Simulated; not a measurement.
**P (Pm-3m): energy and pressure against volume**

How does P (Pm-3m) respond to strong compression and slight expansion? Whether the element takes this structure at low temperature is a separate question.

Program: an electronic-structure code. Level of theory: DFT PBE, scalar-relativistic, plane waves, PAW. These are calculated values, not measurements.

The runs add the D3(BJ) dispersion term to the functional named.

**1. The structure to begin with**

Symmetry: Pm-3m, No. 221, cubic system. The conventional cell has a = 2.408 Å, b = 2.408 Å, c = 2.408 Å, α = 90.00°, β = 90.00°, γ = 90.00°. Around P (site symmetry m-3m) lie 6 P at 2.41 Å.

Structure file:

```cif
data_structure
_symmetry_space_group_name_H-M 'Pm-3m'
_symmetry_Int_Tables_number 221
_cell_length_a 2.4078
_cell_length_b 2.4078
_cell_length_c 2.4078
_cell_angle_alpha 90.000
_cell_angle_beta 90.000
_cell_angle_gamma 90.000
_cell_volume 13.96
loop_
_atom_site_label
_atom_site_type_symbol
_atom_site_symmetry_multiplicity
_atom_site_Wyckoff_symbol
_atom_site_fract_x
_atom_site_fract_y
_atom_site_fract_z
_atom_site_occupancy
P1 P 1 a 0.00000 0.00000 0.00000 1
```

An earlier run at PBE left this cell at 13.959 Å³/atom and -0.08 GPa (18×18×18 mesh).

**2. Volume × 0.96**

input.yaml

```yaml
crystal:
  lattice:
    - [2.3752400909, 0.0, 0.0]
    - [0.0, 2.3752400909, 0.0]
    - [0.0, 0.0, 2.3752400909]
  atoms:
    - { symbol: P, position: [0.0, 0.0, 0.0] }
basis:
  ecutwfc: 420
  ecutrho_ratio: 4
kpoints:
  mp_grid: { grid: [18, 18, 18] }
hamiltonian:
  xc: pbe
  dispersion: d3bj
scf:
  occupations: { method: gaussian, width: 0.05 }
output:
  forces: true
  stress: true
  eigenvalues: true
```

Run with:

```sh
$ dft run input.yaml --threads 1 --pin off --max-ram 2560MiB --backend cpu --events-out ev --progress --plain --runs-dir out
```

The program printed, cut to the lines that bear on the results:

```text
Warning: RAYON_NUM_THREADS=1 ignored (pool sized by the plan → 1); use --threads N
[...]
Pseudopotentials: kind: paw
Pseudopotential: P, paw, valence charge 5, recommended cutoff 420 eV (normal), P.paw
Functional definition: PBE
[...]
Crystal: 1 atoms, lattice volume = 13.401 Å³
Basis set: ecut = 420 eV, 251 PW (Γ), exchange–correlation on 32×32×32 points (8 copies of the dense FFT grid, shifted against one another)
Bands: 7, of which v1, the nominal top of the filled ones, is band 3 counted from 1 (2 counted from 0)
Symmetry: 48 space group operations
Space group: Pm-3m (ITA 221), of the structure as read, at distance tolerance 2.4e-5 Å
k-points: 220 of 5832
[...]
SCF iter   1: F=—  HF=-756.059760 eV  |F-HF|=—  |Δ(HF+E_count)|=         —  Δρ=2.96e-3  dr2=7.09e-4  ethr=1.77e-3  ⟨swp⟩=6.2  Hψ=14479  notcnv=0
[...]
SCF iter   6: F=-756.059768 eV  HF=-756.059768 eV  |F-HF|=1.23e-11  |Δ(HF+E_count)|=  3.56e-10  Δρ=4.10e-7  dr2=2.65e-11  ethr=4.18e-12  ⟨swp⟩=3.0  Hψ=7113  notcnv=0
[...]
SCF converged after 6 iterations
Free energy (F): -756.059768 eV
[...]
E sigma→0 (E₀):  -756.059593 eV
Entropy (-TS):   -0.000350 eV (-0.350 meV/atom)
Fermi energy:    12.259202 eV
[...]
--- Forces (eV/Å), atoms counted from 1 ---
  atom   1  P     -0.00000000     0.00000000     0.00000000
[...]
--- Stress (GPa, compression-positive) ---
        5.529170      -0.000000       0.000000
        0.000000       5.529170       0.000000
        0.000000       0.000000       5.529170
  P = ⅓ Tr σ = 5.5292 GPa (55.292 kbar)
--- Band table (eV; the first three rows and the last of 220) ---
  k-point 0: bands = ["-5.0158", "17.8502", "17.8502", "17.8502", "18.9601", "18.9601", "27.6600"]
[...]
```

It took 2.7 s on 1 thread of Arm Neoverse N1, shared host; peak memory 0.28 GiB.

Result: volume 13.401 Å³/atom, pressure 5.53 GPa, a metal on this mesh.

**3. Volume × 1.04**

input.yaml, as its differences from that of step 2:

```diff
@@ -2,5 +2,5 @@
   lattice:
-    - [2.3752400909, 0.0, 0.0]
-    - [0.0, 2.3752400909, 0.0]
-    - [0.0, 0.0, 2.3752400909]
+    - [2.4394666414, 0.0, 0.0]
+    - [0.0, 2.4394666414, 0.0]
+    - [0.0, 0.0, 2.4394666414]
   atoms:
```

Run with:

```sh
$ dft run input.yaml --threads 1 --pin off --max-ram 2560MiB --backend cpu --events-out ev --progress --plain --runs-dir out
```

The program printed, cut to the lines that bear on the results:

```text
Warning: RAYON_NUM_THREADS=1 ignored (pool sized by the plan → 1); use --threads N
[...]
[... 3 set-up lines as earlier in the session ...]
[...]
Crystal: 1 atoms, lattice volume = 14.517 Å³
Basis set: ecut = 420 eV, 257 PW (Γ), exchange–correlation on 36×36×36 points (8 copies of the dense FFT grid, shifted against one another)
Bands: 7, of which v1, the nominal top of the filled ones, is band 3 counted from 1 (2 counted from 0)
[... 2 set-up lines as earlier in the session ...]
k-points: 220 of 5832
[...]
SCF iter   1: F=—  HF=-756.061225 eV  |F-HF|=—  |Δ(HF+E_count)|=         —  Δρ=2.11e-3  dr2=4.70e-4  ethr=1.77e-3  ⟨swp⟩=6.3  Hψ=14684  notcnv=0
[...]
SCF iter   6: F=-756.061235 eV  HF=-756.061235 eV  |F-HF|=1.93e-12  |Δ(HF+E_count)|=  7.83e-11  Δρ=1.23e-7  dr2=2.30e-12  ethr=6.78e-12  ⟨swp⟩=3.0  Hψ=7529  notcnv=0
[...]
SCF converged after 6 iterations
Free energy (F): -756.061235 eV
[...]
E sigma→0 (E₀):  -756.060968 eV
Entropy (-TS):   -0.000533 eV (-0.533 meV/atom)
Fermi energy:    10.974278 eV
[...]
--- Forces (eV/Å), atoms counted from 1 ---
  atom   1  P     -0.00000000     0.00000000     0.00000000
[...]
--- Stress (GPa, compression-positive) ---
       -4.172120      -0.000000       0.000000
        0.000000      -4.172120       0.000000
        0.000000       0.000000      -4.172120
  P = ⅓ Tr σ = -4.1721 GPa (-41.721 kbar)
--- Band table (eV; the first three rows and the last of 220) ---
  k-point 0: bands = ["-5.4633", "16.1034", "16.1034", "16.1034", "17.7888", "17.7888", "25.3786"]
[...]
```

Run time: 3.4 s. Hardware: 1 thread of Arm Neoverse N1, shared host; peak memory 0.28 GiB.

In short: volume 14.517 Å³/atom, pressure -4.17 GPa, no gap.

**4. Volume × 0.92**

input.yaml, as its differences from that of step 3:

```diff
@@ -2,5 +2,5 @@
   lattice:
-    - [2.4394666414, 0.0, 0.0]
-    - [0.0, 2.4394666414, 0.0]
-    - [0.0, 0.0, 2.4394666414]
+    - [2.3417815483, 0.0, 0.0]
+    - [0.0, 2.3417815483, 0.0]
+    - [0.0, 0.0, 2.3417815483]
   atoms:
```

Run with:

```sh
$ dft run input.yaml --threads 1 --pin off --max-ram 2560MiB --backend cpu --events-out ev --progress --plain --runs-dir out
```

The program printed, cut to the lines that bear on the results:

```text
Warning: RAYON_NUM_THREADS=1 ignored (pool sized by the plan → 1); use --threads N
[...]
[... 3 set-up lines as earlier in the session ...]
[...]
Crystal: 1 atoms, lattice volume = 12.842 Å³
Basis set: ecut = 420 eV, 251 PW (Γ), exchange–correlation on 32×32×32 points (8 copies of the dense FFT grid, shifted against one another)
Bands: 7, of which v1, the nominal top of the filled ones, is band 3 counted from 1 (2 counted from 0)
[... 1 set-up line as earlier in the session ...]
Space group: Pm-3m (ITA 221), of the structure as read, at distance tolerance 2.3e-5 Å
k-points: 220 of 5832
[...]
SCF iter   1: F=—  HF=-756.028212 eV  |F-HF|=—  |Δ(HF+E_count)|=         —  Δρ=3.59e-3  dr2=9.82e-4  ethr=1.77e-3  ⟨swp⟩=6.3  Hψ=14422  notcnv=0
[...]
SCF iter   6: F=-756.028179 eV  HF=-756.028179 eV  |F-HF|=5.34e-12  |Δ(HF+E_count)|=  3.51e-10  Δρ=3.28e-7  dr2=1.62e-11  ethr=1.41e-12  ⟨swp⟩=2.9  Hψ=6501  notcnv=0
[...]
SCF converged after 6 iterations
Free energy (F): -756.028179 eV
[...]
E sigma→0 (E₀):  -756.027966 eV
Entropy (-TS):   -0.000426 eV (-0.426 meV/atom)
Fermi energy:    12.997687 eV
[...]
--- Forces (eV/Å), atoms counted from 1 ---
  atom   1  P     -0.00000000     0.00000000     0.00000000
[...]
--- Stress (GPa, compression-positive) ---
       12.840052       0.000000       0.000000
       -0.000000      12.840052       0.000000
        0.000000       0.000000      12.840052
  P = ⅓ Tr σ = 12.8401 GPa (128.401 kbar)
--- Band table (eV; the first three rows and the last of 220) ---
  k-point 0: bands = ["-4.7648", "18.8270", "18.8270", "18.8270", "19.6137", "19.6137", "28.9305"]
[...]
```

It took 2.6 s on 1 thread of Arm Neoverse N1, shared host; peak memory 0.28 GiB.

In short: volume 12.842 Å³/atom, pressure 12.84 GPa, a metal on this mesh.

**5. Volume × 0.88**

input.yaml

```yaml
crystal:
  lattice:
    - [2.3073385811, 0.0, 0.0]
    - [0.0, 2.3073385811, 0.0]
    - [0.0, 0.0, 2.3073385811]
  atoms:
    - { symbol: P, position: [0.0, 0.0, 0.0] }
basis:
  ecutwfc: 420
  ecutrho_ratio: 4
kpoints:
  mp_grid: { grid: [20, 20, 20] }
hamiltonian:
  xc: pbe
  dispersion: d3bj
scf:
  occupations: { method: gaussian, width: 0.05 }
output:
  forces: true
  stress: true
  eigenvalues: true
```

Run with:

```sh
$ dft run input.yaml --threads 1 --pin off --max-ram 2560MiB --backend cpu --events-out ev --progress --plain --runs-dir out
```

The program printed, cut to the lines that bear on the results:

```text
Warning: RAYON_NUM_THREADS=1 ignored (pool sized by the plan → 1); use --threads N
[...]
[... 3 set-up lines as earlier in the session ...]
[...]
Crystal: 1 atoms, lattice volume = 12.284 Å³
Basis set: ecut = 420 eV, 251 PW (Γ), exchange–correlation on 32×32×32 points (8 copies of the dense FFT grid, shifted against one another)
Bands: 7, of which v1, the nominal top of the filled ones, is band 3 counted from 1 (2 counted from 0)
[... 2 set-up lines as earlier in the session ...]
k-points: 286 of 8000
[...]
SCF iter   1: F=—  HF=-755.969350 eV  |F-HF|=—  |Δ(HF+E_count)|=         —  Δρ=4.52e-3  dr2=1.49e-3  ethr=1.77e-3  ⟨swp⟩=6.2  Hψ=18619  notcnv=0
[...]
SCF iter   6: F=-755.969240 eV  HF=-755.969240 eV  |F-HF|=5.68e-13  |Δ(HF+E_count)|=  2.13e-10  Δρ=3.40e-8  dr2=3.06e-14  ethr=1.17e-12  ⟨swp⟩=2.8  Hψ=7946  notcnv=0
[...]
SCF converged after 6 iterations
Free energy (F): -755.969240 eV
[...]
E sigma→0 (E₀):  -755.968823 eV
Entropy (-TS):   -0.000834 eV (-0.834 meV/atom)
Fermi energy:    13.994184 eV
[...]
--- Forces (eV/Å), atoms counted from 1 ---
  atom   1  P     -0.00000000    -0.00000000     0.00000000
[...]
--- Stress (GPa, compression-positive) ---
       22.106858      -0.000000       0.000000
        0.000000      22.106858       0.000000
        0.000000       0.000000      22.106858
  P = ⅓ Tr σ = 22.1069 GPa (221.069 kbar)
--- Band table (eV; the first three rows and the last of 286) ---
  k-point 0: bands = ["-4.4925", "19.8835", "19.8835", "19.8835", "20.3200", "20.3200", "30.2997"]
[...]
```

It took 3.3 s on 1 thread of Arm Neoverse N1, shared host; peak memory 0.28 GiB.

Result: volume 12.284 Å³/atom, pressure 22.11 GPa, no gap.

**6. Volume × 0.84**

input.yaml, as its differences from that of step 5:

```diff
@@ -2,5 +2,5 @@
   lattice:
-    - [2.3073385811, 0.0, 0.0]
-    - [0.0, 2.3073385811, 0.0]
-    - [0.0, 0.0, 2.3073385811]
+    - [2.2718354182, 0.0, 0.0]
+    - [0.0, 2.2718354182, 0.0]
+    - [0.0, 0.0, 2.2718354182]
   atoms:
```

Run with:

```sh
$ dft run input.yaml --threads 1 --pin off --max-ram 2560MiB --backend cpu --events-out ev --progress --plain --runs-dir out
```

The program printed, cut to the lines that bear on the results:

```text
Warning: RAYON_NUM_THREADS=1 ignored (pool sized by the plan → 1); use --threads N
[...]
[... 3 set-up lines as earlier in the session ...]
[...]
Crystal: 1 atoms, lattice volume = 11.725 Å³
Basis set: ecut = 420 eV, 251 PW (Γ), exchange–correlation on 32×32×32 points (8 copies of the dense FFT grid, shifted against one another)
Bands: 7, of which v1, the nominal top of the filled ones, is band 3 counted from 1 (2 counted from 0)
[... 2 set-up lines as earlier in the session ...]
k-points: 286 of 8000
[...]
SCF iter   1: F=—  HF=-755.874580 eV  |F-HF|=—  |Δ(HF+E_count)|=         —  Δρ=4.99e-3  dr2=1.61e-3  ethr=1.77e-3  ⟨swp⟩=6.1  Hψ=18247  notcnv=0
[...]
SCF iter   6: F=-755.874492 eV  HF=-755.874492 eV  |F-HF|=2.05e-12  |Δ(HF+E_count)|=  6.28e-11  Δρ=1.76e-7  dr2=4.02e-12  ethr=1.71e-12  ⟨swp⟩=2.4  Hψ=7015  notcnv=0
[...]
SCF converged after 6 iterations
Free energy (F): -755.874492 eV
[...]
E sigma→0 (E₀):  -755.874074 eV
Entropy (-TS):   -0.000837 eV (-0.837 meV/atom)
Fermi energy:    14.802402 eV
[...]
--- Forces (eV/Å), atoms counted from 1 ---
  atom   1  P     -0.00000000     0.00000000     0.00000000
[...]
--- Stress (GPa, compression-positive) ---
       32.746468      -0.000000       0.000000
       -0.000000      32.746468       0.000000
        0.000000       0.000000      32.746468
  P = ⅓ Tr σ = 32.7465 GPa (327.465 kbar)
--- Band table (eV; the first three rows and the last of 286) ---
  k-point 0: bands = ["-4.2018", "21.0221", "21.0221", "21.0221", "21.0788", "21.0788", "31.7762"]
[...]
```

It took 3 s on 1 thread of Arm Neoverse N1, shared host; peak memory 0.28 GiB.

Read off: volume 11.725 Å³/atom, pressure 32.75 GPa, metallic.

**7. Volume × 0.8**

input.yaml, as its differences from that of step 6:

```diff
@@ -2,5 +2,5 @@
   lattice:
-    - [2.2718354182, 0.0, 0.0]
-    - [0.0, 2.2718354182, 0.0]
-    - [0.0, 0.0, 2.2718354182]
+    - [2.2351865027, 0.0, 0.0]
+    - [0.0, 2.2351865027, 0.0]
+    - [0.0, 0.0, 2.2351865027]
   atoms:
```

Run with:

```sh
$ dft run input.yaml --threads 1 --pin off --max-ram 2560MiB --backend cpu --events-out ev --progress --plain --runs-dir out
```

The program printed, cut to the lines that bear on the results:

```text
Warning: RAYON_NUM_THREADS=1 ignored (pool sized by the plan → 1); use --threads N
[...]
[... 3 set-up lines as earlier in the session ...]
[...]
Crystal: 1 atoms, lattice volume = 11.167 Å³
Basis set: ecut = 420 eV, 203 PW (Γ), exchange–correlation on 30×30×30 points (8 copies of the dense FFT grid, shifted against one another)
Bands: 7, of which v1, the nominal top of the filled ones, is band 3 counted from 1 (2 counted from 0)
[... 1 set-up line as earlier in the session ...]
Space group: Pm-3m (ITA 221), of the structure as read, at distance tolerance 2.2e-5 Å
k-points: 286 of 8000
[...]
SCF iter   1: F=—  HF=-755.738411 eV  |F-HF|=—  |Δ(HF+E_count)|=         —  Δρ=5.63e-3  dr2=1.85e-3  ethr=1.77e-3  ⟨swp⟩=6.1  Hψ=18201  notcnv=0
[...]
SCF iter   6: F=-755.738355 eV  HF=-755.738355 eV  |F-HF|=2.39e-12  |Δ(HF+E_count)|=  6.25e-12  Δρ=2.08e-7  dr2=5.24e-12  ethr=2.00e-12  ⟨swp⟩=2.4  Hψ=7075  notcnv=0
[...]
SCF converged after 6 iterations
Free energy (F): -755.738355 eV
[...]
E sigma→0 (E₀):  -755.737936 eV
Entropy (-TS):   -0.000839 eV (-0.839 meV/atom)
Fermi energy:    15.673247 eV
[...]
--- Forces (eV/Å), atoms counted from 1 ---
  atom   1  P      0.00000000    -0.00000000     0.00000000
[...]
--- Stress (GPa, compression-positive) ---
       45.899893       0.000000       0.000000
        0.000000      45.899893       0.000000
        0.000000       0.000000      45.899893
  P = ⅓ Tr σ = 45.8999 GPa (458.999 kbar)
--- Band table (eV; the first three rows and the last of 286) ---
  k-point 0: bands = ["-3.8849", "21.9027", "21.9027", "22.2601", "22.2601", "22.2601", "33.3819"]
[...]
```

It took 2.9 s on 1 thread of Arm Neoverse N1, shared host; peak memory 0.28 GiB.

This gives: volume 11.167 Å³/atom, pressure 45.90 GPa, no gap.

**8. The curve**

```
volume (Å³/atom)  energy above the lowest (meV/atom)  pressure (GPa)  gap on the mesh (eV)  space group
          11.167                               330.7            45.9                  0.00        Pm-3m
          11.725                               194.6            32.7                  0.00        Pm-3m
          12.284                                99.8            22.1                  0.00        Pm-3m
          12.842                                40.7            12.8                  0.00        Pm-3m
          13.401                                 9.0             5.5                  0.00        Pm-3m
          13.959                                 0.0            -0.1                  0.00        Pm-3m
          14.517                                 7.7            -4.2                  0.00        Pm-3m
```

**9. Summary of results**

| quantity | value |
| --- | --- |
| range of pressure | -4.2 to 45.9 GPa |
| V0 (fit) | 13.96 Å³/atom |
| B0 (fit) | 128 GPa |
| B0′ (fit) | 4.33 |

In words: A third-order Birch-Murnaghan fit follows the points with an rms miss of 0.34 meV/atom. The k mesh is not the same at all volumes. Symmetry fixes shape and sites, so only the volume changes. Other structures may be lower in enthalpy at these pressures.
